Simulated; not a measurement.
**BeGeSb2: a single-point run**

Wanted: a converged single-point run for BeGeSb2, and a check of what comes out. The structure is shown as the input types it. The cell is built on a prototype (ordering on zincblende) and needn't be the phase found in nature.

Method: density functional or hybrid calculation with the settings of its input, plane waves (as first typed).

3 further runs of the same task are left out: 1 for a known fault of the program, 2 that didn't finish.

## 1. Starting point

The structure is trigonal, space group R3m (No. 160). The conventional cell has a = 4.159 Å, b = 4.159 Å, c = 20.378 Å, α = 90.00°, β = 90.00°, γ = 120.00°. Be (site symmetry 3m) has 4 Sb at 2.45 to 2.50 Å as nearest neighbours. Around Ge (site symmetry 3m) lie 4 Sb at 2.62 to 2.68 Å. Sb (site symmetry 3m) has 3 Be at 2.45 Å and 1 Ge at 2.62 Å as nearest neighbours. Sb (site symmetry 3m) is surrounded by 1 Be at 2.50 Å and 3 Ge at 2.68 Å.

Structure file:

```cif
data_structure
_symmetry_space_group_name_H-M 'R3m:H'
_symmetry_Int_Tables_number 160
_cell_length_a 4.1587
_cell_length_b 4.1587
_cell_length_c 20.3776
_cell_angle_alpha 90.000
_cell_angle_beta 90.000
_cell_angle_gamma 120.000
_cell_volume 305.21
loop_
_atom_site_label
_atom_site_type_symbol
_atom_site_symmetry_multiplicity
_atom_site_Wyckoff_symbol
_atom_site_fract_x
_atom_site_fract_y
_atom_site_fract_z
_atom_site_occupancy
Be1 Be 3 a 0.66667 0.33333 0.32593 1
Ge1 Ge 3 a 0.33333 0.66667 0.17332 1
Sb1 Sb 3 a 0.33333 0.66667 0.30206 1
Sb2 Sb 3 a 0.00000 0.00000 0.11536 1
```

## 2. Input and run

File input.yaml:

```yaml
crystal:
  lattice:
    - [2.0793524608, 1.2005147031, 6.7925499041]
    - [-2.0793524608, 1.2005147031, 6.7925499041]
    - [0.0, -2.4010294059, 6.7925499042]
  atoms:
    - { symbol: Be, position: [1.0074080888, 0.0074080888, 0.0074080888] }
    - { symbol: Ge, position: [0.4933437047, 0.4933437047, 0.4933437047] }
    - { symbol: Sb, position: [0.3646037123, 0.3646037123, 0.3646037123] }
    - { symbol: Sb, position: [0.8846444942, 0.8846444942, 0.8846444942] }
kpoints:
  mp_grid: { grid: [6, 6, 6] }
hamiltonian:
  xc: pbesol
scf:
  occupations: { method: fermi_dirac, width: 0.02 }
  n_extra_bands: 5
  max_iter: 98
output:
  forces: true
  stress: true
  eigenvalues: true
basis:
  ecutrho_ratio: 2
```

Run with:

```bash
> dft run input.yaml --threads 4 --pin off --max-ram 3686MiB --backend cpu --events-out ev --progress --plain --runs-dir out
```

**Question.** How will this run end, and is anything wrong with its input?

The run converged and reported no error, with warnings (cutoff below recommended). Its log warns: «basis.ecutrho_ratio = 2 (ecutrho = 840 eV) is below the records' recommended 1680 eV»

The suspect setting: basis.ecutrho_ratio is 2. The density grid can't hold the products of the orbitals.

To check: delete basis.ecutrho_ratio (the default then holds).

Time and hardware: two timed runs behind this (inputs of 4 atoms) took 2.4 s of wall time each, on 4 threads of Arm Neoverse V1. Among them: PBEsol single point, 2.4 s. The hosts were shared with other jobs. The program was a development build.
